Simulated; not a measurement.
Below is the output of a Python script on the program through its Python package that makes a single point in a Gaussian basis of C₃H₉AlSi, SMILES C[Si]1([AlH2])CC1. Write a script that gives it. Level of theory: CAM-B3LYP, def2-SVPD basis, multiplicity 1.

```xyz
14

C    -1.4896    1.1565    0.1764
Si    0.1112    0.3817   -0.1276
Al    1.8439    0.7162    1.3938
C    -0.0954   -1.4709   -0.2685
C     0.2206   -0.8657   -1.5651
H    -2.0258    0.7585    1.0478
H    -1.3594    2.2871    0.3505
H    -2.1443    1.0797   -0.7341
H     3.2624    1.3605    0.9547
H     1.6893    0.3007    2.9613
H    -1.2431   -1.7967   -0.1997
H     0.6438   -2.1065    0.2009
H    -0.6542   -0.7514   -2.3029
H     1.2276   -1.0788   -1.8587
```

Running `python run_energy.py` prints:
```text
crystal:
  periodic: [false, false, false]
  atoms:
    - { symbol: C, position_ang: [-1.4896, 1.1565, 0.1764] }
    - { symbol: Si, position_ang: [0.1112, 0.3817, -0.1276] }
    - { symbol: Al, position_ang: [1.8439, 0.7162, 1.3938] }
    - { symbol: C, position_ang: [-0.0954, -1.4709, -0.2685] }
    - { symbol: C, position_ang: [0.2206, -0.8657, -1.5651] }
    - { symbol: H, position_ang: [-2.0258, 0.7585, 1.0478] }
    - { symbol: H, position_ang: [-1.3594, 2.2871, 0.3505] }
    - { symbol: H, position_ang: [-2.1443, 1.0797, -0.7341] }
    - { symbol: H, position_ang: [3.2624, 1.3605, 0.9547] }
    - { symbol: H, position_ang: [1.6893, 0.3007, 2.9613] }
    - { symbol: H, position_ang: [-1.2431, -1.7967, -0.1997] }
    - { symbol: H, position_ang: [0.6438, -2.1065, 0.2009] }
    - { symbol: H, position_ang: [-0.6542, -0.7514, -2.3029] }
    - { symbol: H, position_ang: [1.2276, -1.0788, -1.8587] }
basis:
  gaussian:
    orbitals: def2-SVPD
hamiltonian:
  xc: cam_b3lyp
output:
  orbitals: {}
  forces: true

reference energy    -17721.762516 eV
total energy        -17721.762516 eV
occupied (up, down): [27, 27]  virtual: [153, 153]  frozen: 0
<S^2> = 0.0  relativity: none
passes: {'evaluations': 16, 'products': 14}
occupied orbitals by irrep: [{'A': 27}, {'A': 27}]
largest force 3.8302 eV/A, rms 1.0647
dipole moment 1.161 D
Mulliken: [('C', 0.288), ('Si', -0.339), ('Al', 0.199), ('C', 0.432), ('C', 0.575), ('H', -0.13), ('H', 0.008), ('H', -0.006), ('H', -0.059), ('H', -0.07), ('H', 0.087), ('H', -0.493), ('H', -0.102), ('H', -0.39)]
HOMO -7.372 eV, LUMO -1.004 eV, gap 6.369 eV
```

The script that was run (others could print the same):

Script `run_energy.py`:
```python
from pathlib import Path
import json

import dft as az
import numpy as np


def main() -> None:
    geometry_ang = [
        ("C", (-1.4896, 1.1565, 0.1764)),
        ("Si", (0.1112, 0.3817, -0.1276)),
        ("Al", (1.8439, 0.7162, 1.3938)),
        ("C", (-0.0954, -1.4709, -0.2685)),
        ("C", (0.2206, -0.8657, -1.5651)),
        ("H", (-2.0258, 0.7585, 1.0478)),
        ("H", (-1.3594, 2.2871, 0.3505)),
        ("H", (-2.1443, 1.0797, -0.7341)),
        ("H", (3.2624, 1.3605, 0.9547)),
        ("H", (1.6893, 0.3007, 2.9613)),
        ("H", (-1.2431, -1.7967, -0.1997)),
        ("H", (0.6438, -2.1065, 0.2009)),
        ("H", (-0.6542, -0.7514, -2.3029)),
        ("H", (1.2276, -1.0788, -1.8587)),
    ]
    mol = az.Crystal.molecule()
    for symbol, xyz in geometry_ang:
        mol = mol.atom(symbol, xyz)

    calc = mol.calculation()
    calc = calc.basis(gaussian="def2-SVPD")
    calc = calc.functional("CAM-B3LYP").forces()
    calc = calc.orbitals()
    print(calc.to_yaml())
    outcome = calc.run(threads=1, backend="cpu", runs_dir="out")
    report = outcome.report

    print("reference energy %16.6f eV" % report["reference_energy_ev"])
    print("total energy     %16.6f eV" % report["free_energy_ev"])
    print("occupied (up, down):", report["n_occupied"], " virtual:", report["n_virtual"], " frozen:", report["n_frozen"])

    field = report["mean_field"]
    print("<S^2> =", round(abs(field["state"]["spin_squared"]), 4), " relativity:", field["relativity"])
    print("passes:", field["passes"])
    if "symmetry" in field:
        print("occupied orbitals by irrep:", field["symmetry"]["occupied"])

    symbols = [site.symbol for site in mol.cartesian_sites]
    forces = np.array(report["forces_ev_ang"])
    print("largest force", round(float(np.linalg.norm(forces, axis=1).max()), 4), "eV/A, rms", round(float(np.sqrt((forces ** 2).mean())), 4))

    charges = report["charge_distribution"]
    print("dipole moment", round(4.803205 * float(np.linalg.norm(charges["dipole_moment_e_ang"])), 3), "D")
    print("Mulliken:", [(s, round(q, 3)) for s, q in zip(symbols, charges["mulliken_charges_e"])])

    lines = Path(report["orbitals_path"]).read_text().splitlines()
    field_of = lambda key: [line.split("=")[1].strip() for line in lines if line.startswith(key)]
    orbitals = [(27.211386 * float(e), s, float(n)) for e, s, n in zip(field_of("Ene="), field_of("Spin="), field_of("Occup="))]
    homo = max(e for e, _, n in orbitals if n > 0.5)
    lumo = min(e for e, _, n in orbitals if n < 0.5)
    print(f"HOMO {homo:.3f} eV, LUMO {lumo:.3f} eV, gap {lumo - homo:.3f} eV")
    with open("c3h9alsi.json", "w") as handle:
        json.dump({k: report[k] for k in ("free_energy_ev", "reference_energy_ev", "n_occupied", "n_virtual")}, handle, indent=1)


if __name__ == "__main__":
    main()
```

What to keep in mind:
- Total energies depend on the basis set; only differences at equal settings carry meaning.
- The geometry is a force-field or estimated start, not a minimum of this method, and the basis set is short of its limit.
- Levels such as HOMO and LUMO are orbital energies: with these approximate functionals they aren't the ionisation energy and electron affinity, and their gap isn't the fundamental gap.
- Mulliken charges are unreliable in a basis with diffuse functions.
- Wall time of the script: 28 s on 1 thread of Arm Neoverse N1 (shared host), peak memory 0.68 GiB.

(Lines on the test bed's own set-up are left out of the output.)
